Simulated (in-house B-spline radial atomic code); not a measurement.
# Mc⁴⁵⁺: ionisation energy by several methods

Aim: the ionisation energy of Mc⁴⁵⁺ by several methods, each as the difference of two self-consistent energies (Mc⁴⁵⁺ and the next ion, [Xe] 4f14 5d1).

Method: scalar-relativistic (X2C), several functionals, spin-polarised; spherical all-electron atom at the radial basis limit. Code: in-house B-spline radial atomic code version 1.

**1. The atom as given**

| Quantity | Value |
| --- | --- |
| element | moscovium (Z = 115) |
| charge | +45 |
| electrons | 70 |
| configuration | [Xe] 4f14 5d2 |
| nucleus | Fermi, rms radius 6.104 fm |

Outer shells as boxes (Hund's rule):

[Xe] 4f14 5d2
```
[Xe] core
4f [↑↓][↑↓][↑↓][↑↓][↑↓][↑↓][↑↓]
5d [↑ ][↑ ][  ][  ][  ]
```

Where spins are not typed, each open shell is filled with up spins first.

The configuration is taken from the isoelectronic series, and need not be the lowest at this charge.

**2. RPBE, a GGA**

Settings of the run:

```ini
Z = 115
electrons = 70.0
configuration = [Xe] 4f14 5d2
hamiltonian = x2c
method = rpbe,pbe
spin_polarised = True
nucleus = fermi
rms_radius = 6.103572572549927
mass_number = 290
atomic_mass = 290.196235
speed_of_light = 137.035999084
```

From the run's result record (rounded, not every field):

```text
status: converged
scf [iteration, energy, orbital gradient]:
  - [1, -49180.4782567, 10.4]
  - [2, -49450.4149211, 3.61]
  - [3, -49487.809055, 1.23]
  - [4, -49491.9844978, 0.404]
  - [5, -49492.3778091, 0.14]
  - [6, -49492.4490706, 0.0038]
  - [7, -49492.4490936, 2.87e-05]
  - [8, -49492.4490936, 1.92e-06]
  - [9, -49492.4490936, 3.49e-08]
energy [hartree]: {"total": -49492.4490936, "kinetic": 73428.6152763, "nuclear": -135186.743224, "coulomb": 12958.4620481, "xc": -692.783193753}
orbitals [hartree, bohr; first row names the columns]:
  - ["name", "occ", "eps", "<r>", "<r^2>", "<1/r>", "r_max"]
  - ["1s up", 1.0, -7611.8196, 0.0082302, 0.00010465, 255.27, 0.0037197]
  - ["1s down", 1.0, -7611.8197, 0.0082302, 0.00010465, 255.27, 0.0037197]
  - ["2s up", 1.0, -1618.3221, 0.037784, 0.0017726, 64.602, 0.032169]
  - ["2s down", 1.0, -1618.2832, 0.037784, 0.0017726, 64.604, 0.032169]
  - ["2p up", 3.0, -1229.8598, 0.038794, 0.0018761, 34.303, 0.029346]
  - ["2p down", 3.0, -1229.8226, 0.038793, 0.001876, 34.303, 0.029346]
  - ["3s up", 1.0, -480.96926, 0.10141, 0.011964, 21.327, 0.094688]
  - ["3s down", 1.0, -480.95033, 0.10141, 0.011963, 21.326, 0.09469]
  - ["3p up", 3.0, -377.34956, 0.11085, 0.014409, 13.508, 0.10283]
  - ["3p down", 3.0, -377.33057, 0.11084, 0.014408, 13.508, 0.10283]
  - ["3d up", 5.0, -309.61399, 0.10431, 0.012708, 11.483, 0.086243]
  - ["3d down", 5.0, -309.58226, 0.10431, 0.012709, 11.482, 0.08625]
  - ["4s up", 1.0, -180.32915, 0.21651, 0.05318, 8.772, 0.20968]
  - ["4s down", 1.0, -180.29243, 0.21652, 0.053184, 8.7705, 0.2097]
  - ["4p up", 3.0, -146.22575, 0.24213, 0.066778, 6.1647, 0.23413]
  - ["4p down", 3.0, -146.19408, 0.24211, 0.06676, 6.1644, 0.23415]
  - ["4d up", 5.0, -120.68914, 0.25141, 0.07262, 5.321, 0.23856]
  - ["4d down", 5.0, -120.6503, 0.25134, 0.072573, 5.3217, 0.23859]
  - ["5s up", 1.0, -86.885847, 0.40834, 0.1864, 4.1801, 0.40703]
  - ["5s down", 1.0, -86.722966, 0.40783, 0.18598, 4.1904, 0.40656]
  - ["5p up", 3.0, -74.077452, 0.45577, 0.23271, 3.1979, 0.45679]
  - ["5p down", 3.0, -73.876866, 0.45547, 0.23249, 3.2022, 0.45626]
  - ["4f up", 7.0, -99.370101, 0.23601, 0.063753, 4.9276, 0.1989]
  - ["4f down", 7.0, -99.331736, 0.23592, 0.063688, 4.9288, 0.19891]
  - ["5d up", 2.0, -63.538048, 0.48899, 0.2695, 2.8116, 0.48986]
sum_r [bohr^k]: {"-1": 1294.012, "1": 14.46669, "2": 4.684484}
radius_at_0.001 [bohr]: 1.127
radius_enclosing [bohr]: {"0.5": 0.1768, "0.9": 0.4242, "0.99": 0.6632}
slater [hartree]:
  F0(5p up,5p up): 1.9641
  F2(5p up,5p up): 1.0436
  F0(5p up,5p down): 1.9648
  F2(5p up,5p down): 1.0435
  F0(5p up,5d up): 1.8919
  F2(5p up,5d up): 0.98861
  G1(5p up,5d up): 1.2464
  G3(5p up,5d up): 0.79569
  F0(5p down,5p down): 1.9654
  F2(5p down,5p down): 1.0433
  F0(5p down,5d up): 1.8925
  F2(5p down,5d up): 0.98832
  F0(5d up,5d up): 1.8307
  F2(5d up,5d up): 0.95752
  F4(5d up,5d up): 0.66526
ionisation_energy [hartree]: 64.3783046
```

Wall time 0.33 s (1 thread, shared host).

The run also solves the next ion with the same method; the record keeps the difference, ionisation_energy. radius_at_0.001 is where the density falls to 0.001 electrons per bohr³.

Radial density 4πr²n(r) and radial functions P(r) = rR(r):

```csv
r (bohr),4πr²n,5p down,5d up
0.00101,139.8,0.0312,0.0002
0.00150,174.1,0.0508,0.0004
0.00221,203.3,0.0823,0.0011
0.00327,218.8,0.1335,0.0029
0.00484,210.5,0.2135,0.0077
0.00715,180.1,0.3299,0.0196
0.0106,153.7,0.4801,0.0493
0.0156,173.5,0.6183,0.1162
0.0231,231.6,0.6358,0.2563
0.0342,233.9,0.3508,0.4945
0.0506,186.1,-0.2928,0.7625
0.0748,228.6,-0.8311,0.7650
0.111,205.5,-0.3382,0.0877
0.164,162.0,0.9394,-0.9325
0.242,164.5,0.7164,-0.7708
0.358,68.46,-1.2815,0.9657
0.529,28.87,-1.6515,1.6957
0.783,2.279,-0.4633,0.6498
1.16,0.009399,-0.0247,0.0530
1.71,7.055e-07,-0.0002,0.0005
```

Clear maxima of the radial density (full grid of the record): 0.0033, 0.028, 0.091, 0.20 bohr.

**3. PW91, a GGA**

Settings: those of step 2 with these lines changed.

```diff
@@ -4,3 +4,3 @@
 hamiltonian = x2c
-method = rpbe,pbe
+method = pw91,pw91
 spin_polarised = True
```

Results of the run:

```text
status: converged
iterations: 9
energy [hartree]: {"total": -49492.743468, "kinetic": 73418.0783508, "nuclear": -135176.572784, "coulomb": 12958.8102746, "xc": -693.059308922}
orbitals [hartree, bohr; first row names the columns]:
  - ["name", "occ", "eps", "<r>"]
  - ["1s up", 1.0, -7611.9899, 0.0082311]
  - ["1s down", 1.0, -7611.9897, 0.0082311]
  - ["2s up", 1.0, -1618.3046, 0.037787]
  - ["2s down", 1.0, -1618.2659, 0.037786]
  - ["2p up", 3.0, -1230.0207, 0.038791]
  - ["2p down", 3.0, -1229.9838, 0.03879]
  - ["3s up", 1.0, -480.96415, 0.10142]
  - ["3s down", 1.0, -480.94461, 0.10142]
  - ["3p up", 3.0, -377.39612, 0.11084]
  - ["3p down", 3.0, -377.37656, 0.11084]
  - ["3d up", 5.0, -309.6502, 0.1043]
  - ["3d down", 5.0, -309.61874, 0.1043]
  - ["4s up", 1.0, -180.32559, 0.21652]
  - ["4s down", 1.0, -180.28765, 0.21652]
  - ["4p up", 3.0, -146.23595, 0.24214]
  - ["4p down", 3.0, -146.20164, 0.24211]
  - ["4d up", 5.0, -120.69976, 0.25141]
  - ["4d down", 5.0, -120.65846, 0.25135]
  - ["5s up", 1.0, -86.895067, 0.4083]
  - ["5s down", 1.0, -86.739201, 0.40785]
  - ["5p up", 3.0, -74.085769, 0.45578]
  - ["5p down", 3.0, -73.897023, 0.45551]
  - ["4f up", 7.0, -99.381864, 0.236]
  - ["4f down", 7.0, -99.341897, 0.23591]
  - ["5d up", 2.0, -63.547375, 0.48906]
sum_r [bohr^k]: {"-1": 1293.865, "1": 14.46678, "2": 4.684839}
ionisation_energy [hartree]: 64.3900686
```

Wall time 0.44 s (1 thread, shared host).

**4. PBEsol, a GGA**

Settings: those of step 3 with these lines changed.

```diff
@@ -4,3 +4,3 @@
 hamiltonian = x2c
-method = pw91,pw91
+method = pbesol
 spin_polarised = True
```

Results of the run:

```text
status: converged
iterations: 9
energy [hartree]: {"total": -49476.1432233, "kinetic": 73368.0038253, "nuclear": -135125.062126, "coulomb": 12957.1962522, "xc": -676.281174848}
orbitals [hartree, bohr; first row names the columns]:
  - ["name", "occ", "eps", "<r>"]
  - ["1s up", 1.0, -7608.2715, 0.0082353]
  - ["1s down", 1.0, -7608.2711, 0.0082353]
  - ["2s up", 1.0, -1617.5344, 0.037802]
  - ["2s down", 1.0, -1617.4956, 0.037801]
  - ["2p up", 3.0, -1229.7645, 0.038797]
  - ["2p down", 3.0, -1229.7274, 0.038797]
  - ["3s up", 1.0, -480.75046, 0.10145]
  - ["3s down", 1.0, -480.72958, 0.10145]
  - ["3p up", 3.0, -377.31629, 0.11086]
  - ["3p down", 3.0, -377.29535, 0.11086]
  - ["3d up", 5.0, -309.60939, 0.10431]
  - ["3d down", 5.0, -309.57727, 0.10431]
  - ["4s up", 1.0, -180.24486, 0.21657]
  - ["4s down", 1.0, -180.2074, 0.21658]
  - ["4p up", 3.0, -146.19237, 0.24219]
  - ["4p down", 3.0, -146.15776, 0.24216]
  - ["4d up", 5.0, -120.67472, 0.25145]
  - ["4d down", 5.0, -120.63322, 0.25138]
  - ["5s up", 1.0, -86.877397, 0.40836]
  - ["5s down", 1.0, -86.72256, 0.40789]
  - ["5p up", 3.0, -74.075325, 0.45577]
  - ["5p down", 3.0, -73.88642, 0.45543]
  - ["4f up", 7.0, -99.368161, 0.23602]
  - ["4f down", 7.0, -99.327973, 0.23592]
  - ["5d up", 2.0, -63.540283, 0.48892]
sum_r [bohr^k]: {"-1": 1293.28, "1": 14.4677, "2": 4.684979}
ionisation_energy [hartree]: 64.3828927
```

It took 0.3 s on 1 thread, shared host.

**5. All methods side by side**

| method | rung | total energy (hartree) | ΔSCF (eV) | −ε highest (eV) |
| --- | --- | --- | --- | --- |
| RPBE | GGA | -49492.4491 | 1751.82 | 1728.96 (5d up) |
| PW91 | GGA | -49492.7435 | 1752.14 | 1729.21 (5d up) |
| PBEsol | GGA | -49476.1432 | 1751.95 | 1729.02 (5d up) |

For the ionisation energy the methods span 0.32 eV, from RPBE (1751.82 eV) to PW91 (1752.14 eV), which is 0.018 % of the mean. No tabulated value is at hand. Relativistic terms that a run leaves out are large in so heavy an atom.

Members of this set that are not shown: 4 used exact exchange with fractional occupations of an open shell, which is unsound here.

What each method cost (CPU seconds, one thread, shared host; runs marked * also made radial tables):

| method | CPU time |
| --- | --- |
| PBEsol | 0.3 s |
| RPBE* | 0.32 s |
| PW91* | 0.42 s |
